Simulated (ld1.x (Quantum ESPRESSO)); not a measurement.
**Phosphorus: generating and testing a PAW potential**

Aim: build the potential from the settings below, then test how well it stands in for the atom: other configurations, scattering, ghost states and the plane-wave cutoff that it needs.

Program: ld1.x (Quantum ESPRESSO) 7.5. Reference atom: PBEsol, scalar-relativistic, spherical and spin-unpolarised. All values are calculated.

**1. The atom and the settings**

The settings as typed:

| Property | Result |
| --- | --- |
| element | phosphorus (P, Z = 15) |
| type | PAW |
| frozen core | [Ne] |
| valence charge | 5 |
| reference configuration | 3s2 3p3 |
| partial waves | 3s (bound): rcut 1.25, rcutus 1.45 bohr; 3s channel at 0.5 Ry: rcut 1.25, rcutus 1.45 bohr; 3p (bound): rcut 1.95, rcutus 2.10 bohr; 3p channel at 0.1 Ry: rcut 1.95, rcutus 2.10 bohr; 3d channel at 0.5 Ry: rc 2.15 bohr |
| local potential | the d channel |
| core correction | a·sin(br)/r model core, default radius (core density twice the valence density) |
| augmentation charge | PSQ, inside the norm-conserving radii |

The outer shells as boxes (Hund's rule for the drawing; the calculation is spin-unpolarised):

```
[Ne] core
3s [↑↓]
3p [↑ ][↑ ][↑ ]
```

The nodes and maxima of the atom's own shells, from an earlier all-electron run, set the scale for the radii.

All-electron outer shells of the reference configuration (PBEsol, scalar-relativistic, ld1.x):

| shell | level (eV) | outermost node (bohr) | outermost maximum (bohr) |
| --- | --- | --- | --- |
| 2s | -173.57 | 0.14 | 0.42 |
| 2p | -124.33 | – | 0.36 |
| 3s | -13.92 | 0.66 | 1.58 |
| 3p | -5.48 | 0.64 | 1.83 |

**2. The generation run**

P.in

```
 &input
   title='P', zed=15., rel=1, dft='PBESOL', iswitch=3,
   config='[Ne] 3s2 3p3 3d-2',
   nld=3, rlderiv=2.35, eminld=-3.0, emaxld=5.0, deld=0.02
 /
 &inputp
   pseudotype=3, lpaw=.true., tm=.true., lloc=2,
   nlcc=.true.,
   which_augfun='PSQ', rmatch_augfun_nc=.true.,
   file_pseudopw='P.UPF', file_wfcaegen='ae.wfc', file_wfcncgen='nc.wfc', file_beta='beta', file_chi='chi', file_wfcusgen='us.wfc'
 /
5
3S  1  0   2.00   0.00  1.25  1.45  0.0
3S  1  0   0.00   0.50  1.25  1.45  0.0
3P  2  1   3.00   0.00  1.95  2.10  0.0
3P  2  1   0.00   0.10  1.95  2.10  0.0
3D  3  2  -2.00   0.50  2.15  2.15  0.0
 &test
   configts(1)='3s2 3p3'
 /
```

Launch:

```console
$ ld1.x < P.in > P.out
```

What the program wrote to P.out (without the banner and most projector matrices):

```text
     Program LD1 v.7.5
     --------------------------- All-electron run ----------------------------

     P
     scalar relativistic calculation

     atomic number is 15.00
     dft =PBESOL   lsd =0 sic =0 latt =0  beta=0.20 tr2=1.0E-14
     Exchange-correlation= PBESOL
                           (   1   4  10   8   0   0   0)
     mesh =1147 r(mesh) = 101.18493 a.u. xmin = -7.00 dx = 0.01250
     1 Ry =  13.60569312 eV, c = 137.03599908

     n l     nl                  e(Ry)          e(Ha)          e(eV)
     1 0     1S 1( 2.00)      -152.8972       -76.4486     -2080.2726
     2 0     2S 1( 2.00)       -12.7571        -6.3785      -173.5690
     2 1     2P 1( 6.00)        -9.1382        -4.5691      -124.3309
     3 0     3S 1( 2.00)        -1.0229        -0.5114       -13.9170
     3 1     3P 1( 3.00)        -0.4027        -0.2014        -5.4796

     final scf error:  1.2E-15 reached in  22 iterations

     Etot =    -682.627528 Ry,    -341.313764 Ha,   -9287.620662 eV

     Ekin =     684.620664 Ry,     342.310332 Ha,    9314.738661 eV
     Encl =   -1629.358797 Ry,    -814.679399 Ha,  -22168.555779 eV
     Eh   =     306.879675 Ry,     153.439837 Ha,    4175.310678 eV
     Exc  =     -44.769070 Ry,     -22.384535 Ha,    -609.114222 eV

     normalization and overlap integrals

     s(1S/1S) =  1.000000  <r> =   0.1037  <r2> =    0.0145  r(max) =   0.0675
     s(2S/2S) =  1.000000  <r> =   0.5205  <r2> =    0.3231  r(max) =   0.4187
     s(2P/2P) =  1.000000  <r> =   0.4857  <r2> =    0.2962  r(max) =   0.3559
     s(3S/3S) =  1.000000  <r> =   1.8976  <r2> =    4.1944  r(max) =   1.5753
     s(3P/3P) =  1.000000  <r> =   2.3706  <r2> =    6.7667  r(max) =   1.8302

     ------------------------ End of All-electron run ------------------------

     --------------------- Generating PAW atomic setup --------------------

      Generating local pot.: lloc=2, matching radius rcloc =   2.1500

      Computing core charge for nlcc:

       r > 0.99 : true rho core
       r < 0.99 : rho core = a sin(br)/r    a=   4.05  b=   2.73

      Integrated core pseudo-charge :   1.88
      Wfc-us  3S rcutus= 1.443  Estimated cut-off energy=    20.70 Ry
      Wfc-us  3S rcutus= 1.443  Estimated cut-off energy=    22.94 Ry
      Wfc-us  3P rcutus= 2.100  Estimated cut-off energy=    17.31 Ry
      Wfc-us  3P rcutus= 2.100  Estimated cut-off energy=    18.54 Ry

     Required augmentation: PSQ   radius:    2.100000

     Q pseudized with Bessel functions
     Expected ecutrho=     123.9182 due to l1=  0   l2=  1

     Estimated PAW energy =  -53.926859 Ryd

     The PAW screened D coefficients
     1.14909     1.20307     0.00000     0.00000
     1.20307     1.25175     0.00000     0.00000
     0.00000     0.00000     0.55250     0.44319
     0.00000     0.00000     0.44319     0.35670

     The PAW descreened D coefficients (US)
     1.10954     1.10737     0.00000     0.00000
     1.10737     1.09904     0.00000     0.00000
     0.00000     0.00000     0.40616     0.31509
     0.00000     0.00000     0.31509     0.24788

     ------------------- End of pseudopotential generation -------------------

     [... the all-electron block is printed once more ...]


     Computing logarithmic derivative in   2.33548
     Computing logarithmic derivative in   2.33548
     Computing the partial wave expansion
     R is outside the sphere for l=    0 j= 0.00
     R is outside the sphere for l=    0 j= 0.00
     R is outside the sphere for l=    1 j= 0.00
     R is outside the sphere for l=    1 j= 0.00
       no projector for channel:   2

     ---------------------- Testing the pseudopotential ----------------------

     P
     scalar relativistic calculation

     atomic number is 15.00   valence charge is  5.00
     dft = SLA  PW   PSX  PSC   lsd =0 sic =0 latt =0  beta=0.20 tr2=1.0E-14
     mesh =1147 r(mesh) = 101.18493 xmin = -7.00 dx = 0.01250

     n l     nl             e AE (Ry)        e PS (Ry)    De AE-PS (Ry)
     1 0     3S   1( 2.00)       -1.02288       -1.02288        0.00000
     2 1     3P   1( 3.00)       -0.40274       -0.40275        0.00000

     eps = 2.4E-15  iter =  3

     Etot =    -682.627528 Ry,    -341.313764 Ha,   -9287.620662 eV
     Etotps =   -53.926868 Ry,     -26.963434 Ha,    -733.712416 eV

     Ekin =      17.151308 Ry,       8.575654 Ha,     233.355429 eV
     Encl =     -36.747853 Ry,     -18.373926 Ha,    -499.980008 eV
     Ehrt =      10.438745 Ry,       5.219373 Ha,     142.026363 eV
     Ecxc =     -44.769068 Ry,     -22.384534 Ha,    -609.114200 eV
     (Ecc =      -2.234996 Ry,      -1.117498 Ha,     -30.408675 eV)

     ---------------------- End of pseudopotential test ----------------------
```

Run time: 1 s. Hardware: 1 thread of Neoverse-V2, shared host. (Generation and the later configuration tests together.)

All-electron and pseudo partial waves u(r) = r·R(r), from the program's wave files:

| r (bohr) | 3p AE | 3p PS |
| --- | --- | --- |
| 0.108 | -0.1444 | 0.0085 |
| 0.215 | -0.2741 | 0.0332 |
| 0.322 | -0.2925 | 0.0726 |
| 0.430 | -0.2281 | 0.1250 |
| 0.538 | -0.1194 | 0.1870 |
| 0.645 | 0.0050 | 0.2544 |
| 0.752 | 0.1294 | 0.3242 |
| 0.860 | 0.2459 | 0.3937 |
| 0.968 | 0.3488 | 0.4591 |
| 1.075 | 0.4358 | 0.5174 |
| 1.182 | 0.5080 | 0.5673 |
| 1.290 | 0.5662 | 0.6084 |
| 1.398 | 0.6105 | 0.6396 |
| 1.505 | 0.6423 | 0.6614 |
| 1.612 | 0.6634 | 0.6749 |
| 1.720 | 0.6753 | 0.6814 |
| 1.828 | 0.6793 | 0.6818 |
| 1.935 | 0.6768 | 0.6774 |
| 2.042 | 0.6690 | 0.6691 |
| 2.150 | 0.6568 | 0.6568 |
| 2.258 | 0.6412 | 0.6412 |
| 2.365 | 0.6231 | 0.6231 |
| 2.472 | 0.6031 | 0.6031 |
| 2.580 | 0.5814 | 0.5814 |
| 2.688 | 0.5587 | 0.5587 |
| 2.795 | 0.5356 | 0.5356 |

**3. Configuration tests**

P.test.in

```
 &input
   title='P', zed=15., rel=1, dft='PBESOL', iswitch=2,
   config='[Ne] 3s2 3p3 3d-2'
 /
 &test
   file_pseudo='P.UPF', nconf=8,
   configts(1)='3s2 3p3',
   configts(2)='3s2 3p2',
   configts(3)='3s2 3p1',
   configts(4)='3s2 3p0',
   configts(5)='3s1 3p4',
   configts(6)='3s2 3p2.5',
   configts(7)='3s2 3p3.3',
   configts(8)='3s1 3p3'
 /
```

Launch:

```console
$ ld1.x < P.test.in > P.test.out
```

P.test.out, the pseudopotential blocks:

```text
     ---------------------- Testing the pseudopotential ----------------------

     P
     scalar relativistic calculation

     atomic number is 15.00   valence charge is  5.00
     dft =SLA  PW   PSX  PSC   lsd =0 sic =0 latt =0  beta=0.20 tr2=1.0E-14
     mesh =1147 r(mesh) = 101.18493 xmin = -7.00 dx = 0.01250

     n l     nl             e AE (Ry)        e PS (Ry)    De AE-PS (Ry)
     1 0     3S   1( 2.00)       -1.02288       -1.02288        0.00000
     2 1     3P   1( 3.00)       -0.40274       -0.40275        0.00000

     eps = 2.3E-15  iter =  3

     Etot =    -682.627529 Ry,    -341.313765 Ha,   -9287.620682 eV
     Etotps =   -53.926868 Ry,     -26.963434 Ha,    -733.712416 eV

     Ekin =      17.151308 Ry,       8.575654 Ha,     233.355429 eV
     Encl =     -36.747853 Ry,     -18.373926 Ha,    -499.980008 eV
     Ehrt =      10.438745 Ry,       5.219373 Ha,     142.026363 eV
     Ecxc =     -44.769068 Ry,     -22.384534 Ha,    -609.114200 eV
     (Ecc =      -2.234996 Ry,      -1.117498 Ha,     -30.408675 eV)

     ---------------------- End of pseudopotential test ----------------------

     ---------------------- Testing the pseudopotential ----------------------

     P
     scalar relativistic calculation

     atomic number is 15.00   valence charge is  5.00
     dft =SLA  PW   PSX  PSC   lsd =0 sic =0 latt =0  beta=0.20 tr2=1.0E-14
     mesh =1147 r(mesh) = 101.18493 xmin = -7.00 dx = 0.01250

     n l     nl             e AE (Ry)        e PS (Ry)    De AE-PS (Ry)
     1 0     3S   1( 2.00)       -1.70722       -1.70744        0.00022
     2 1     3P   1( 2.00)       -1.04225       -1.04242        0.00018

     eps = 9.8E-15  iter = 10

     Etot =    -681.914725 Ry,    -340.957363 Ha,   -9277.922487 eV
     Etotps =   -53.213964 Ry,     -26.606982 Ha,    -724.012868 eV
     dEtot_ae =       0.712804 Ry
     dEtot_ps =       0.712904 Ry,   Delta E=      -0.000099 Ry

     Ekin =      16.291287 Ry,       8.145643 Ha,     221.654246 eV
     Encl =     -32.615424 Ry,     -16.307712 Ha,    -443.755447 eV
     Ehrt =       7.319243 Ry,       3.659621 Ha,      99.583371 eV
     Ecxc =     -44.209070 Ry,     -22.104535 Ha,    -601.495038 eV
     (Ecc =      -2.234996 Ry,      -1.117498 Ha,     -30.408675 eV)

     ---------------------- End of pseudopotential test ----------------------

     ---------------------- Testing the pseudopotential ----------------------

     P
     scalar relativistic calculation

     atomic number is 15.00   valence charge is  5.00
     dft =SLA  PW   PSX  PSC   lsd =0 sic =0 latt =0  beta=0.20 tr2=1.0E-14
     mesh =1147 r(mesh) = 101.18493 xmin = -7.00 dx = 0.01250

     n l     nl             e AE (Ry)        e PS (Ry)    De AE-PS (Ry)
     1 0     3S   1( 2.00)       -2.49135       -2.49275        0.00140
     2 1     3P   1( 1.00)       -1.78162       -1.78281        0.00119

     eps = 9.7E-16  iter =  9

     Etot =    -680.510043 Ry,    -340.255022 Ha,   -9258.810817 eV
     Etotps =   -51.808636 Ry,     -25.904318 Ha,    -704.892407 eV
     dEtot_ae =       2.117486 Ry
     dEtot_ps =       2.118232 Ry,   Delta E=      -0.000746 Ry

     Ekin =      14.463509 Ry,       7.231755 Ha,     196.786070 eV
     Encl =     -27.208669 Ry,     -13.604335 Ha,    -370.192806 eV
     Ehrt =       4.465137 Ry,       2.232568 Ha,      60.751282 eV
     Ecxc =     -43.528613 Ry,     -21.764307 Ha,    -592.236952 eV
     (Ecc =      -2.234996 Ry,      -1.117498 Ha,     -30.408675 eV)

     ---------------------- End of pseudopotential test ----------------------

     ---------------------- Testing the pseudopotential ----------------------

     P
     scalar relativistic calculation

     atomic number is 15.00   valence charge is  5.00
     dft =SLA  PW   PSX  PSC   lsd =0 sic =0 latt =0  beta=0.20 tr2=1.0E-14
     mesh =1147 r(mesh) = 101.18493 xmin = -7.00 dx = 0.01250

     n l     nl             e AE (Ry)        e PS (Ry)    De AE-PS (Ry)
     1 0     3S   1( 2.00)       -3.34810       -3.35319        0.00510  !
     2 1     3P   1( 0.00)       -2.59566       -2.60027        0.00461

     eps = 9.3E-15  iter =  8

     Etot =    -678.326721 Ry,    -339.163360 Ha,   -9229.105201 eV
     Etotps =   -49.622601 Ry,     -24.811301 Ha,    -675.149885 eV
     dEtot_ae =       4.300809 Ry
     dEtot_ps =       4.304267 Ry,   Delta E=      -0.003458 Ry

     Ekin =      11.463170 Ry,       5.731585 Ha,     155.964370 eV
     Encl =     -20.481306 Ry,     -10.240653 Ha,    -278.662365 eV
     Ehrt =       2.156761 Ry,       1.078381 Ha,      29.344234 eV
     Ecxc =     -42.761226 Ry,     -21.380613 Ha,    -581.796124 eV
     (Ecc =      -2.234996 Ry,      -1.117498 Ha,     -30.408675 eV)

     ---------------------- End of pseudopotential test ----------------------

     ---------------------- Testing the pseudopotential ----------------------

     P
     scalar relativistic calculation

     atomic number is 15.00   valence charge is  5.00
     dft =SLA  PW   PSX  PSC   lsd =0 sic =0 latt =0  beta=0.20 tr2=1.0E-14
     mesh =1147 r(mesh) = 101.18493 xmin = -7.00 dx = 0.01250

     n l     nl             e AE (Ry)        e PS (Ry)    De AE-PS (Ry)
     1 0     3S   1( 1.00)       -1.07477       -1.07483        0.00006
     2 1     3P   1( 4.00)       -0.44425       -0.44426        0.00002

     eps = 7.0E-15  iter =  8

     Etot =    -682.002110 Ry,    -341.001055 Ha,   -9279.111418 eV
     Etotps =   -53.301380 Ry,     -26.650690 Ha,    -725.202224 eV
     dEtot_ae =       0.625419 Ry
     dEtot_ps =       0.625488 Ry,   Delta E=      -0.000068 Ry

     Ekin =      16.411079 Ry,       8.205540 Ha,     223.284110 eV
     Encl =     -35.246129 Ry,     -17.623064 Ha,    -479.548010 eV
     Ehrt =      10.199735 Ry,       5.099868 Ha,     138.774467 eV
     Ecxc =     -44.666066 Ry,     -22.333033 Ha,    -607.712791 eV
     (Ecc =      -2.234996 Ry,      -1.117498 Ha,     -30.408675 eV)

     ---------------------- End of pseudopotential test ----------------------

     ---------------------- Testing the pseudopotential ----------------------

     P
     scalar relativistic calculation

     atomic number is 15.00   valence charge is  5.00
     dft =SLA  PW   PSX  PSC   lsd =0 sic =0 latt =0  beta=0.20 tr2=1.0E-14
     mesh =1147 r(mesh) = 101.18493 xmin = -7.00 dx = 0.01250

     n l     nl             e AE (Ry)        e PS (Ry)    De AE-PS (Ry)
     1 0     3S   1( 2.00)       -1.35038       -1.35043        0.00005
     2 1     3P   1( 2.50)       -0.70803       -0.70807        0.00004

     eps = 4.4E-15  iter = 11

     Etot =    -682.351167 Ry,    -341.175584 Ha,   -9283.860587 eV
     Etotps =   -53.650481 Ry,     -26.825240 Ha,    -729.951978 eV
     dEtot_ae =       0.276362 Ry
     dEtot_ps =       0.276387 Ry,   Delta E=      -0.000025 Ry

     Ekin =      16.829426 Ry,       8.414713 Ha,     228.976000 eV
     Encl =     -34.841538 Ry,     -17.420769 Ha,    -474.043269 eV
     Ehrt =       8.868409 Ry,       4.434204 Ha,     120.660849 eV
     Ecxc =     -44.506778 Ry,     -22.253389 Ha,    -605.545558 eV
     (Ecc =      -2.234996 Ry,      -1.117498 Ha,     -30.408675 eV)

     ---------------------- End of pseudopotential test ----------------------

     ---------------------- Testing the pseudopotential ----------------------

     P
     scalar relativistic calculation

     atomic number is 15.00   valence charge is  5.00
     dft =SLA  PW   PSX  PSC   lsd =0 sic =0 latt =0  beta=0.20 tr2=1.0E-14
     mesh =1147 r(mesh) = 101.18493 xmin = -7.00 dx = 0.01250

     n l     nl             e AE (Ry)        e PS (Ry)    De AE-PS (Ry)
     1 0     3S   1( 2.00)       -0.84353       -0.84353        0.00000
     2 1     3P   1( 3.30)       -0.23614       -0.23614       -0.00000

     eps = 4.2E-15  iter =  9

     Etot =    -682.723009 Ry,    -341.361504 Ha,   -9288.919748 eV
     Etotps =   -54.022356 Ry,     -27.011178 Ha,    -735.011594 eV
     dEtot_ae =      -0.095480 Ry
     dEtot_ps =      -0.095488 Ry,   Delta E=       0.000008 Ry

     Ekin =      17.252306 Ry,       8.626153 Ha,     234.729579 eV
     Encl =     -37.731985 Ry,     -18.865992 Ha,    -513.369808 eV
     Ehrt =      11.363343 Ry,       5.681672 Ha,     154.606159 eV
     Ecxc =     -44.906020 Ry,     -22.453010 Ha,    -610.977524 eV
     (Ecc =      -2.234996 Ry,      -1.117498 Ha,     -30.408675 eV)

     ---------------------- End of pseudopotential test ----------------------

     ---------------------- Testing the pseudopotential ----------------------

     P
     scalar relativistic calculation

     atomic number is 15.00   valence charge is  5.00
     dft =SLA  PW   PSX  PSC   lsd =0 sic =0 latt =0  beta=0.20 tr2=1.0E-14
     mesh =1147 r(mesh) = 101.18493 xmin = -7.00 dx = 0.01250

     n l     nl             e AE (Ry)        e PS (Ry)    De AE-PS (Ry)
     1 0     3S   1( 1.00)       -1.75782       -1.75816        0.00034
     2 1     3P   1( 3.00)       -1.08595       -1.08620        0.00026

     eps = 3.5E-15  iter = 13

     Etot =    -681.246262 Ry,    -340.623131 Ha,   -9268.827582 eV
     Etotps =   -52.545389 Ry,     -26.272695 Ha,    -714.916440 eV
     dEtot_ae =       1.381267 Ry
     dEtot_ps =       1.381479 Ry,   Delta E=      -0.000211 Ry

     Ekin =      15.505502 Ry,       7.752751 Ha,     210.963097 eV
     Encl =     -31.064585 Ry,     -15.532293 Ha,    -422.655216 eV
     Ehrt =       7.118314 Ry,       3.559157 Ha,      96.849597 eV
     Ecxc =     -44.104619 Ry,     -22.052310 Ha,    -600.073918 eV
     (Ecc =      -2.234996 Ry,      -1.117498 Ha,     -30.408675 eV)

     ---------------------- End of pseudopotential test ----------------------
```

Energies count from the reference configuration 3s2 3p3; the error is all-electron less pseudo.

```tsv
valence configuration	charge	ΔE all-electron (eV)	error AE − PS (meV)
3s2 3p2	+1	9.698	-1.3
3s2 3p1	+2	28.810	-10
3s2 3p0	+3	58.515	-47
3s1 3p4	0	8.509	-0.9
3s2 3p2.5	+0.5	3.760	-0.3
3s2 3p3.3	-0.3	-1.299	+0.1
3s1 3p3	+1	18.793	-2.9
```

**4. Scattering by logarithmic derivatives**

Taken from the files of the generation run. The phase is arctan(r·u′/u) with u = r·R, unwrapped, with energies in Ry. A pole is an energy at which the radial function vanishes at the test radius. The pseudo phase is shifted by a multiple of π to meet the all-electron one at the reference energy. Levels narrower than the energy grid can be missing from the poles. The last column is the largest difference on the grid between −1 and +1 Ry.

```tsv
channel	radius (bohr)	reference (Ry)	poles AE	poles PS	window around the reference with phases within 0.05 rad (Ry)	largest difference near zero (rad)
s	2.33	-1.02	0.10	0.10	below 3.7	0.000
p	2.33	-0.40	1.10	1.10	below 4.0	0.000
d	2.33	0.50	2.29	2.35	below 3.7	0.002
```

Phases (rad) along the scan:

| E (Ry) | d AE | d PS | p AE | p PS |
| --- | --- | --- | --- | --- |
| -3.00 | 1.329 | 1.329 | 1.277 | 1.277 |
| -2.52 | 1.308 | 1.309 | 1.235 | 1.235 |
| -2.04 | 1.281 | 1.282 | 1.171 | 1.171 |
| -1.56 | 1.244 | 1.244 | 1.055 | 1.054 |
| -1.08 | 1.188 | 1.190 | 0.784 | 0.784 |
| -0.60 | 1.097 | 1.098 | -0.055 | -0.055 |
| -0.12 | 0.913 | 0.915 | -1.046 | -1.046 |
| 0.36 | 0.419 | 0.419 | -1.380 | -1.381 |
| 0.84 | -0.664 | -0.662 | -1.522 | -1.522 |
| 1.32 | -1.242 | -1.236 | -1.606 | -1.606 |
| 1.80 | -1.456 | -1.448 | -1.670 | -1.671 |
| 2.28 | -1.570 | -1.558 | -1.730 | -1.731 |
| 2.76 | -1.652 | -1.634 | -1.797 | -1.800 |
| 3.24 | -1.728 | -1.700 | -1.888 | -1.896 |
| 3.72 | -1.820 | -1.770 | -2.038 | -2.060 |
| 4.20 | -1.964 | -1.860 | -2.352 | -2.434 |
| 4.68 | -2.273 | -2.003 | -3.104 | -3.332 |

**5. Cutoff and ghost test in a Bessel basis**

This step uses the generator's waves and projectors in a separate script. Basis: spherical Bessel functions vanishing at 20 bohr, q² up to the cutoff; potential fixed at the reference.

All-electron valence levels (Ry): 3s -1.0229, 3p -0.4027. The lowest levels of each channel (Ry) by cutoff; the last column sums, over occupied levels, occupation times the distance from the level at 400 Ry. A positive value at high cutoff is not a bound level.

| cutoff (Ry) | s #1 | s #2 | p #1 | d #1 | f #1 | Σ f·Δε (mRy) |
| --- | --- | --- | --- | --- | --- | --- |
| 8 | -6.2641 | -0.8445 | -0.3875 | 0.0654 | 0.1146 | 404.3 |
| 10 | -9.1803 | -0.9535 | -0.3967 | 0.0653 | 0.1146 | 158.5 |
| 12 | -12.2528 | -0.9985 | -0.4008 | 0.0652 | 0.1146 | 56.3 |
| 15 | -15.1155 | -1.0154 | -0.4027 | 0.0652 | 0.1146 | 16.7 |
| 18 | -18.5477 | -1.0221 | -0.4030 | 0.0651 | 0.1146 | 2.5 |
| 21 | -20.1086 | -1.0228 | -0.4031 | 0.0650 | 0.1146 | 1.0 |
| 25 | -21.0775 | -1.0229 | -0.4031 | 0.0650 | 0.1146 | 0.8 |
| 30 | -21.6515 | -1.0229 | -0.4031 | 0.0650 | 0.1146 | 0.7 |
| 400 | -22.0025 | -1.0232 | -0.4031 | 0.0650 | 0.1146 | 0.0 |

The sum stays within 10 mRy from 18 Ry and within 1 mRy from 21 Ry. The sum leaves out empty levels, which can need more. Ghost test: ghost state, bound below the all-electron valence or empty levels of the same l: s at -299.4 eV.

**6. Results**

| quantity | value |
| --- | --- |
| cutoffs for 10 and 1 mRy, occupied levels | 18 Ry and 21 Ry |
| bound ghosts | s at -299.36 eV |
| largest test error (AE − PS) | -47 meV, for 3s2 3p0 |
| largest phase difference near zero energy, channels read | 0.002 rad |
| lowest eigenvalue of the overlap (Bessel basis) | 0.669 (s) |
| density cutoff estimated by the generator | 124 Ry |

A bound ghost (s) makes it unfit for use: electrons can fall into a state that the atom doesn't have. The worst unpolarised test, 3s2 3p0, is off by 47 meV on 58.5 eV; by total energies transferability rates as fair. That test lies far up in energy; among those under 40 eV, nearer to bonding, the largest error is 10 meV. It counts as soft on the atom at that tolerance, with 18 Ry needed at the looser tolerance. The slowest occupied level is 3s: taken alone it needs 21 Ry to come within 1 mRy, against 15 Ry for 3p. Near zero energy the phases of the channels with partial waves agree within 0.002 rad.
